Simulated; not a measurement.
I need a rigid torsion scan of CH₆BClSi, SMILES B[SiH](C)Cl. Use the program's Python interface. Settings (for the species named): PBE, cc-pVDZ basis, multiplicity 1.

```xyz
10

B    -0.8718    1.3981   -0.4244
Si    0.0885   -0.1966   -0.6777
C     0.6517   -0.8108    0.9681
Cl   -1.0554   -1.6321   -1.5693
H    -1.3827    1.9848   -1.3906
H    -1.0755    1.9031    0.6457
H     1.2775    0.0724   -1.5388
H    -0.1504   -0.9951    1.6295
H     1.2669   -1.7314    0.8836
H     1.3343   -0.0435    1.4769
```

The script, `torsion.py`:
```python
from dataclasses import dataclass

import dft
from ase import Atoms


@dataclass
class Options:
    basis: str = 'cc-pVDZ'
    functional: str = 'PBE'
    fmax: float = 0.02


settings = Options()

atoms = Atoms(['B', 'Si', 'C', 'Cl', 'H', 'H', 'H', 'H', 'H', 'H'], positions=[
    (-0.8718, 1.3981, -0.4244),
    (0.0885, -0.1966, -0.6777),
    (0.6517, -0.8108, 0.9681),
    (-1.0554, -1.6321, -1.5693),
    (-1.3827, 1.9848, -1.3906),
    (-1.0755, 1.9031, 0.6457),
    (1.2775, 0.0724, -1.5388),
    (-0.1504, -0.9951, 1.6295),
    (1.2669, -1.7314, 0.8836),
    (1.3343, -0.0435, 1.4769),
])

first = (
    dft.Crystal.molecule_from_ase(atoms).calculation()
    .basis(gaussian=settings.basis)
    .functional(settings.functional)
    .relax(force_tolerance=settings.fmax, max_steps=80)
)
atoms.positions = first.run().report['positions_ang']

start = atoms.get_dihedral(2, 1, 0, 4)
energies = {}
for turn in range(0, 360, 30):
    turned = atoms.copy()
    turned.set_dihedral(2, 1, 0, 4, start + turn, indices=[0, 4, 5])
    base = (
        dft.Crystal.molecule_from_ase(turned).calculation()
        .basis(gaussian=settings.basis)
        .functional(settings.functional)
    )
    energies[round((start + turn) % 360)] = base.run().report['free_energy_ev']
floor = min(energies.values())
print('dihedral C2-Si1-B0-H4 (deg)   E - E(min) (kcal/mol)')
for angle, e in sorted(energies.items()):
    print(f'{angle:8d} {23.060548 * (e - floor):14.3f}  ' + '#' * int(30 * (e - floor) / max(max(energies.values()) - floor, 1e-9)))
```

`python torsion.py` gives:
```text
dihedral C2-Si1-B0-H4 (deg)   E - E(min) (kcal/mol)
      22         11.594  ####
      52         44.007  ##################
      82         72.819  ##############################
     112         42.509  #################
     142         10.802  ####
     172          0.000
     202         10.634  ####
     232         41.831  #################
     262         71.443  #############################
     292         43.348  #################
     322         11.553  ####
     352          0.385
```

The scan is rigid and the energies are electronic, in a modest basis. With rigid groups the curve can differ much from the relaxed path, the start wasn't checked as a minimum of this torsion, and equivalent turns needn't return to the same energy. Wall time of the script: 120 s on 1 thread of Arm Neoverse V1 (shared host), peak memory 0.22 GiB.
